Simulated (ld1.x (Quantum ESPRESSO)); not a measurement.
# Pseudopotential generation for ytterbium: PAW, PBE

Aim: build the potential from the settings below, then test how well it stands in for the atom: other configurations, scattering, ghost states and the plane-wave cutoff that it needs.

Method: ld1.x (Quantum ESPRESSO) 7.5, PBE, scalar-relativistic.

### Step 1. Starting point

Typed settings, in words:

```
element                 : ytterbium (Yb, Z = 70)
type                    : PAW
frozen core             : [Kr]
valence charge          : 34
reference configuration : 4d10 4f14 5s2 5p6 5d0 6s1.5 6p0 (charge +0.5)
partial waves           : 5s (bound): rcut 1.55, rcutus 1.75 bohr; 6s (bound): rcut 1.55, rcutus 1.75 bohr; 5p (bound): rcut 1.90, rcutus 2.05 bohr; 6p (bound, empty): rcut 1.90, rcutus 2.05 bohr; 4d (bound): rcut 0.75, rcutus 0.85 bohr; 5d (bound, empty): rcut 0.75, rcutus 0.85 bohr; 4f (bound): rcut 1.05, rcutus 1.30 bohr; 4f channel at 2.7 Ry: rcut 1.05, rcutus 1.30 bohr
local potential         : all-electron potential smoothed inside 1.85 bohr (lloc = -1)
core correction         : Bessel-smoothed model core inside 0.45 bohr
augmentation charge     : GAUSS, radius 0.80 bohr
```

An earlier all-electron run gives the scale for the radii.

All-electron outer shells of the reference configuration (PBE, scalar-relativistic, ld1.x):

```csv
shell,level (eV),outermost node (bohr),outermost maximum (bohr)
4s,-463.31,0.25,0.46
4p,-341.44,0.26,0.48
4d,-181.12,0.24,0.49
5s,-58.16,0.58,1.07
5p,-30.66,0.62,1.24
6s,-6.50,1.46,3.16
4f,-6.21,–,0.49
5d,-3.39,0.70,2.02
6p,-3.22,1.80,4.32
```

### Step 2. Generation

File Yb.in:

```
 &input
   title='Yb', zed=70., rel=1, dft='PBE', iswitch=3,
   config='[Xe] 4f14 5d0 6s1.5 6p0',
   nld=4, rlderiv=2.25, eminld=-15.0, emaxld=5.0, deld=0.04
 /
 &inputp
   pseudotype=3, lpaw=.true., tm=.true., lloc=-1, rcloc=1.85,
   nlcc=.true., new_core_ps=.true., rcore=0.45,
   which_augfun='GAUSS', rmatch_augfun=0.80,
   file_pseudopw='Yb.UPF', file_wfcaegen='ae.wfc', file_wfcncgen='nc.wfc', file_beta='beta', file_chi='chi', file_wfcusgen='us.wfc'
 /
8
5S  1  0   2.00   0.00  1.55  1.75  0.0
6S  2  0   1.50   0.00  1.55  1.75  0.0
5P  2  1   6.00   0.00  1.90  2.05  0.0
6P  3  1   0.00   0.00  1.90  2.05  0.0
4D  3  2  10.00   0.00  0.75  0.85  0.0
5D  4  2   0.00   0.00  0.75  0.85  0.0
4F  4  3  14.00   0.00  1.05  1.30  0.0
4F  4  3   0.00   2.70  1.05  1.30  0.0
 &test
   configts(1)='4d10 4f14 5s2 5p6 5d0 6s1.5 6p0'
 /
```

Command:

```console
$ ld1.x < Yb.in > Yb.out
```

The output, Yb.out (without the banner and most projector matrices):

```text
     Program LD1 v.7.5
     --------------------------- All-electron run ----------------------------

     Yb
     scalar relativistic calculation

     atomic number is 70.00
     dft =PBE   lsd =0 sic =0 latt =0  beta=0.20 tr2=1.0E-14
     Exchange-correlation= PBE
                           (   1   4   3   4   0   0   0)
     mesh =1269 r(mesh) =  99.63413 a.u. xmin = -7.00 dx = 0.01250
     1 Ry =  13.60569312 eV, c = 137.03599908

     n l     nl                  e(Ry)          e(Ha)          e(eV)
     1 0     1S 1( 2.00)     -4501.7205     -2250.8603    -61249.0282
     2 0     2S 1( 2.00)      -762.8906      -381.4453    -10379.6560
     2 1     2P 1( 6.00)      -672.3241      -336.1621     -9147.4356
     3 0     3S 1( 2.00)      -172.1352       -86.0676     -2342.0187
     3 1     3P 1( 6.00)      -144.8395       -72.4198     -1970.6423
     4 0     4S 1( 2.00)       -34.0525       -17.0262      -463.3074
     4 1     4P 1( 6.00)       -25.0954       -12.5477      -341.4406
     3 2     3D 1(10.00)      -111.6332       -55.8166     -1518.8472
     5 0     5S 1( 2.00)        -4.2747        -2.1374       -58.1608
     5 1     5P 1( 6.00)        -2.2532        -1.1266       -30.6563
     4 2     4D 1(10.00)       -13.3124        -6.6562      -181.1250
     4 3     4F 1(14.00)        -0.4567        -0.2283        -6.2137
     5 2     5D 1( 0.00)        -0.2492        -0.1246        -3.3911
     6 0     6S 1( 1.50)        -0.4780        -0.2390        -6.5038
     6 1     6P 1( 0.00)        -0.2363        -0.1181        -3.2146

     final scf error:  7.8E-15 reached in  44 iterations

     Etot =  -28119.427341 Ry,  -14059.713670 Ha, -382584.299193 eV

     Ekin =   30648.071115 Ry,   15324.035558 Ha,  416988.250406 eV
     Encl =  -69207.999320 Ry,  -34603.999660 Ha, -941622.800400 eV
     Eh   =   11025.918303 Ry,    5512.959152 Ha,  150015.260836 eV
     Exc  =    -585.417440 Ry,    -292.708720 Ha,   -7965.010036 eV

     normalization and overlap integrals

     s(1S/1S) =  1.000000  <r> =   0.0197  <r2> =    0.0005  r(max) =   0.0123
     s(2S/2S) =  1.000000  <r> =   0.0833  <r2> =    0.0082  r(max) =   0.0708
     s(2P/2P) =  1.000000  <r> =   0.0741  <r2> =    0.0067  r(max) =   0.0572
     s(3S/3S) =  1.000000  <r> =   0.2167  <r2> =    0.0537  r(max) =   0.1997
     s(3P/3P) =  1.000000  <r> =   0.2162  <r2> =    0.0542  r(max) =   0.1972
     s(4S/4S) =  1.000000  <r> =   0.4879  <r2> =    0.2688  r(max) =   0.4557
     s(4P/4P) =  1.000000  <r> =   0.5182  <r2> =    0.3057  r(max) =   0.4790
     s(3D/3D) =  1.000000  <r> =   0.1961  <r2> =    0.0451  r(max) =   0.1595
     s(5S/5S) =  1.000000  <r> =   1.2082  <r2> =    1.6466  r(max) =   1.0661
     s(5P/5P) =  1.000000  <r> =   1.4495  <r2> =    2.4013  r(max) =   1.2386
     s(4D/4D) =  1.000000  <r> =   0.5601  <r2> =    0.3644  r(max) =   0.4912
     s(4F/4F) =  1.000000  <r> =   0.7888  <r2> =    0.8737  r(max) =   0.4851
     s(5D/5D) =  1.000000  <r> =   3.1511  <r2> =   12.5242  r(max) =   2.0168
     s(6S/6S) =  1.000000  <r> =   3.7167  <r2> =   15.6759  r(max) =   3.1629
     s(6P/6P) =  1.000000  <r> =   5.1170  <r2> =   29.8246  r(max) =   4.3232

     ------------------------ End of All-electron run ------------------------

     --------------------- Generating PAW atomic setup --------------------

      Generating local potential from pseudized AE potential:
      Matching radius rcloc =   1.8500

      Local pseudo, rcloc= 1.871 Estimated cut-off energy=     7.05 Ry

      Computing core charge for nlcc:

       r > 0.45 : true rho core
      Core charge pseudized with two Bessel functions
      Integrated core pseudo-charge :  11.87
      Wfc-us  5S rcutus= 1.736  Estimated cut-off energy=    17.69 Ry
      Wfc-us  6S rcutus= 1.736  Estimated cut-off energy=    34.10 Ry
      Wfc-us  5P rcutus= 2.068  Estimated cut-off energy=    19.52 Ry
      Wfc-us  6P rcutus= 2.068  Estimated cut-off energy=    34.48 Ry
      Wfc-us  4D rcutus= 0.841  Estimated cut-off energy=   170.74 Ry
      Wfc-us  5D rcutus= 0.841  Estimated cut-off energy=   292.86 Ry
      Wfc-us  4F rcutus= 1.286  Estimated cut-off energy=    96.23 Ry
      Wfc-us  4F rcutus= 1.286  Estimated cut-off energy=   165.42 Ry

     Required augmentation: GAUSS   radius:    0.800000
     Message from routine us2paw:
     GAUSS augmentation functions are ususally harder than BESSEL; use BESSEL instead unless you have discontinuity in local potential

     Estimated PAW energy =-1774.495080 Ryd

     The PAW screened D coefficients
     6.72941     2.25090     0.00000     0.00000     0.00000     0.00000
     0.00000     0.00000
     2.25090     0.72898     0.00000     0.00000     0.00000     0.00000
     0.00000     0.00000
     0.00000     0.00000     0.49544     0.35062     0.00000     0.00000
     0.00000     0.00000
     0.00000     0.00000     0.35062     0.10147     0.00000     0.00000
     0.00000     0.00000
     0.00000     0.00000     0.00000     0.00000   -27.35972    -4.81954
     0.00000     0.00000
     0.00000     0.00000     0.00000     0.00000    -4.81954    -2.02242
     0.00000     0.00000
     0.00000     0.00000     0.00000     0.00000     0.00000     0.00000
    -3.68776    -4.93715
     0.00000     0.00000     0.00000     0.00000     0.00000     0.00000
    -4.93715   -19.66712

     The PAW descreened D coefficients (US)
   -14.95995    -4.80706     0.00000     0.00000     0.00000     0.00000
     0.00000     0.00000
    -4.80706    -1.63809     0.00000     0.00000     0.00000     0.00000
     0.00000     0.00000
     0.00000     0.00000    -0.64282    -2.45458     0.00000     0.00000
     0.00000     0.00000
     0.00000     0.00000    -2.45458    -1.32324     0.00000     0.00000
     0.00000     0.00000
     0.00000     0.00000     0.00000     0.00000   -22.45060    -5.06282
     0.00000     0.00000
     0.00000     0.00000     0.00000     0.00000    -5.06282    -2.27085
     0.00000     0.00000
     0.00000     0.00000     0.00000     0.00000     0.00000     0.00000
    10.46643    -4.74290
     0.00000     0.00000     0.00000     0.00000     0.00000     0.00000
    -4.74290   -31.04147

     ------------------- End of pseudopotential generation -------------------

     [... the all-electron block is printed once more ...]


     Computing logarithmic derivative in   2.24291
     Computing logarithmic derivative in   2.24291
     Computing the partial wave expansion
     R is outside the sphere for l=    0 j= 0.00
     R is outside the sphere for l=    0 j= 0.00
     R is outside the sphere for l=    1 j= 0.00
     R is outside the sphere for l=    1 j= 0.00
     R is outside the sphere for l=    2 j= 0.00
     R is outside the sphere for l=    2 j= 0.00
     R is outside the sphere for l=    3 j= 0.00
     R is outside the sphere for l=    3 j= 0.00

     ---------------------- Testing the pseudopotential ----------------------

     Yb
     scalar relativistic calculation

     atomic number is 70.00   valence charge is 34.00
     dft = SLA  PW   PBX  PBC   lsd =0 sic =0 latt =0  beta=0.20 tr2=1.0E-14
     mesh =1269 r(mesh) =  99.63413 xmin = -7.00 dx = 0.01250

     n l     nl             e AE (Ry)        e PS (Ry)    De AE-PS (Ry)
     3 2     4D   1(10.00)      -13.31244      -13.31252        0.00008
     4 3     4F   1(14.00)       -0.45670       -0.45675        0.00006
     1 0     5S   1( 2.00)       -4.27474       -4.27490        0.00016
     2 1     5P   1( 6.00)       -2.25320       -2.25330        0.00010
     4 2     5D   1( 0.00)       -0.24924       -0.24930        0.00006
     2 0     6S   1( 1.50)       -0.47802       -0.47807        0.00005
     3 1     6P   1( 0.00)       -0.23627       -0.23631        0.00004

     eps = 1.7E-15  iter = 15

     Etot =  -28119.427341 Ry,  -14059.713670 Ha, -382584.299193 eV
     Etotps = -1774.495105 Ry,    -887.247552 Ha,  -24143.235846 eV

     Ekin =    1788.607034 Ry,     894.303517 Ha,   24335.238416 eV
     Encl =   -4139.625923 Ry,   -2069.812962 Ha,  -56322.479953 eV
     Ehrt =    1161.941252 Ry,     580.970626 Ha,   15809.016095 eV
     Ecxc =    -585.417467 Ry,    -292.708733 Ha,   -7965.010404 eV
     (Ecc =     -40.884186 Ry,     -20.442093 Ha,    -556.257691 eV)

     ---------------------- End of pseudopotential test ----------------------
```

Run time: 1.9 s. Hardware: 1 thread of Neoverse-V1, shared host. (Generation and the later configuration tests together.)

All-electron and pseudo partial waves u(r) = r·R(r), from the program's wave files:

| r (bohr) | 6s AE | 6s PS | 5d AE | 5d PS |
| --- | --- | --- | --- | --- |
| 0.103 | -0.0257 | -0.1058 | 0.1293 | -0.0203 |
| 0.205 | -0.0707 | -0.2036 | 0.0442 | -0.1254 |
| 0.308 | 0.1112 | -0.2887 | -0.1342 | -0.2781 |
| 0.410 | 0.1560 | -0.3546 | -0.2088 | -0.3517 |
| 0.513 | 0.0664 | -0.3990 | -0.1785 | -0.2833 |
| 0.615 | -0.0629 | -0.4199 | -0.0913 | -0.1323 |
| 0.718 | -0.1736 | -0.4179 | 0.0165 | 0.0117 |
| 0.820 | -0.2413 | -0.3954 | 0.1220 | 0.1220 |
| 0.923 | -0.2660 | -0.3548 | 0.2178 | 0.2178 |
| 1.025 | -0.2544 | -0.3009 | 0.2988 | 0.2988 |
| 1.128 | -0.2156 | -0.2366 | 0.3663 | 0.3663 |
| 1.230 | -0.1592 | -0.1667 | 0.4200 | 0.4200 |
| 1.332 | -0.0922 | -0.0936 | 0.4622 | 0.4622 |
| 1.435 | -0.0193 | -0.0188 | 0.4949 | 0.4949 |
| 1.538 | 0.0546 | 0.0550 | 0.5192 | 0.5192 |
| 1.640 | 0.1258 | 0.1259 | 0.5366 | 0.5366 |
| 1.743 | 0.1938 | 0.1938 | 0.5485 | 0.5485 |
| 1.845 | 0.2561 | 0.2561 | 0.5557 | 0.5557 |
| 1.948 | 0.3132 | 0.3132 | 0.5594 | 0.5594 |
| 2.050 | 0.3637 | 0.3637 | 0.5601 | 0.5601 |
| 2.153 | 0.4085 | 0.4085 | 0.5585 | 0.5585 |
| 2.255 | 0.4471 | 0.4471 | 0.5550 | 0.5550 |
| 2.358 | 0.4803 | 0.4803 | 0.5500 | 0.5500 |
| 2.460 | 0.5079 | 0.5079 | 0.5439 | 0.5439 |
| 2.562 | 0.5306 | 0.5306 | 0.5368 | 0.5368 |
| 2.665 | 0.5490 | 0.5490 | 0.5289 | 0.5289 |

### Step 3. Transferability test

File Yb.test.in:

```
 &input
   title='Yb', zed=70., rel=1, dft='PBE', iswitch=2,
   config='[Xe] 4f14 5d0 6s1.5 6p0'
 /
 &test
   file_pseudo='Yb.UPF', nconf=8,
   configts(1)='4d10 4f14 5s2 5p6 5d0 6s1.5 6p0',
   configts(2)='4d10 4f14 5s2 5p6 5d0 6s2 6p0',
   configts(3)='4d10 4f14 5s2 5p6 5d0 6s1 6p0',
   configts(4)='4d10 4f14 5s2 5p6 5d0 6s0 6p0',
   configts(5)='4d10 4f12 5s2 5p6 5d0 6s0 6p0',
   configts(6)='4d10 4f14 5s2 5p6 5d1 6s1 6p0',
   configts(7)='4d10 4f14 5s1 5p6 5d0 6s2 6p0',
   configts(8)='4d10 4f13 5s2 5p6 5d1 6s2 6p0'
 /
```

Command:

```console
$ ld1.x < Yb.test.in > Yb.test.out
```

Yb.test.out, the pseudopotential blocks:

```text
     ---------------------- Testing the pseudopotential ----------------------

     Yb
     scalar relativistic calculation

     atomic number is 70.00   valence charge is 34.00
     dft =SLA  PW   PBX  PBC   lsd =0 sic =0 latt =0  beta=0.20 tr2=1.0E-14
     mesh =1269 r(mesh) =  99.63413 xmin = -7.00 dx = 0.01250

     n l     nl             e AE (Ry)        e PS (Ry)    De AE-PS (Ry)
     3 2     4D   1(10.00)      -13.31244      -13.31252        0.00008
     4 3     4F   1(14.00)       -0.45670       -0.45675        0.00006
     1 0     5S   1( 2.00)       -4.27474       -4.27490        0.00016
     2 1     5P   1( 6.00)       -2.25320       -2.25330        0.00010
     4 2     5D   1( 0.00)       -0.24924       -0.24930        0.00006
     2 0     6S   1( 1.50)       -0.47802       -0.47807        0.00005
     3 1     6P   1( 0.00)       -0.23627       -0.23631        0.00004

     eps = 2.1E-15  iter = 15

     Etot =  -28119.427341 Ry,  -14059.713670 Ha, -382584.299194 eV
     Etotps = -1774.495105 Ry,    -887.247552 Ha,  -24143.235844 eV

     Ekin =    1788.607034 Ry,     894.303517 Ha,   24335.238420 eV
     Encl =   -4139.625923 Ry,   -2069.812962 Ha,  -56322.479953 eV
     Ehrt =    1161.941251 Ry,     580.970626 Ha,   15809.016094 eV
     Ecxc =    -585.417467 Ry,    -292.708733 Ha,   -7965.010404 eV
     (Ecc =     -40.884186 Ry,     -20.442093 Ha,    -556.257691 eV)

     ---------------------- End of pseudopotential test ----------------------
```

7 tests gave no usable energy difference (4d10 4f14 5s2 5p6 5d0 6s2 6p0; 4d10 4f14 5s2 5p6 5d0 6s1 6p0; 4d10 4f14 5s2 5p6 5d0 6s0 6p0; 4d10 4f12 5s2 5p6 5d0 6s0 6p0; others); the test run stopped with "negative rho".

### Step 4. Does it scatter like the atom?

Taken from the files of the generation run. The phase is arctan(r·u′/u) with u = r·R, unwrapped, with energies in Ry. A pole is an energy at which the radial function vanishes at the test radius. The pseudo phase is shifted by a multiple of π to meet the all-electron one at the reference energy. Levels narrower than the energy grid can be missing from the poles. Left out: s, p, where the overlap operator is not positive , so their phases aren't trusted. The last column is the largest difference on the grid between −1 and +1 Ry.

| channel | radius (bohr) | reference (Ry) | poles AE | poles PS | window around the reference with phases within 0.05 rad (Ry) | largest difference near zero (rad) |
| --- | --- | --- | --- | --- | --- | --- |
| d | 2.24 | -0.25 | -13.30, 1.75 | -13.30, 1.76 | the whole range | 0.001 |
| f | 2.24 | -0.46 | -0.37 | -0.37 | the whole range | 0.000 |

Phases (rad) along the scan:

| E (Ry) | d AE | d PS | f AE | f PS |
| --- | --- | --- | --- | --- |
| -15.00 | 1.454 | 1.454 | 1.459 | 1.459 |
| -14.04 | 1.450 | 1.450 | 1.455 | 1.455 |
| -13.08 | -1.696 | -1.696 | 1.452 | 1.452 |
| -12.12 | -1.702 | -1.702 | 1.447 | 1.447 |
| -11.16 | -1.707 | -1.707 | 1.442 | 1.442 |
| -10.20 | -1.714 | -1.714 | 1.437 | 1.437 |
| -9.24 | -1.722 | -1.722 | 1.431 | 1.431 |
| -8.28 | -1.731 | -1.731 | 1.424 | 1.424 |
| -7.32 | -1.742 | -1.742 | 1.415 | 1.415 |
| -6.36 | -1.756 | -1.756 | 1.405 | 1.405 |
| -5.40 | -1.774 | -1.774 | 1.393 | 1.393 |
| -4.44 | -1.799 | -1.799 | 1.378 | 1.378 |
| -3.48 | -1.836 | -1.836 | 1.358 | 1.358 |
| -2.52 | -1.898 | -1.898 | 1.329 | 1.329 |
| -1.56 | -2.037 | -2.037 | 1.280 | 1.280 |
| -0.60 | -2.611 | -2.611 | 0.872 | 0.872 |
| 0.36 | -4.271 | -4.271 | -1.905 | -1.905 |
| 1.32 | -4.644 | -4.643 | -2.117 | -2.117 |
| 2.28 | -4.776 | -4.774 | -2.789 | -2.789 |
| 3.24 | -4.872 | -4.868 | -4.092 | -4.092 |
| 4.20 | -4.996 | -4.984 | -4.494 | -4.494 |

### Step 5. Cutoff and ghost test in a Bessel basis

This step uses the generator's waves and projectors in a separate script. Basis: spherical Bessel functions vanishing at 20 bohr, q² up to the cutoff; potential fixed at the reference.

No cutoffs are read. The overlap operator is not positive in s, p (lowest eigenvalue -13.413), so the test is not defined there. The ghost test is not conclusive.

### Step 6. What came out

| quantity | value |
| --- | --- |
| cutoffs | not determined |
| bound ghosts | not determined |
| configuration tests | no usable energy difference |
| largest phase difference near zero energy, channels read | 0.001 rad |
| lowest eigenvalue of the overlap (Bessel basis) | -13.413 (s) |

**Reading.** The overlap operator is not positive definite in s, p, so a plane-wave run would break down once the basis is large enough. The test run broke off, so later configurations gave nothing; no test gave an energy difference. No cutoffs are read. Ghosts could not be judged. Near zero energy the phases of the channels with partial waves that could be evaluated agree within 0.001 rad.
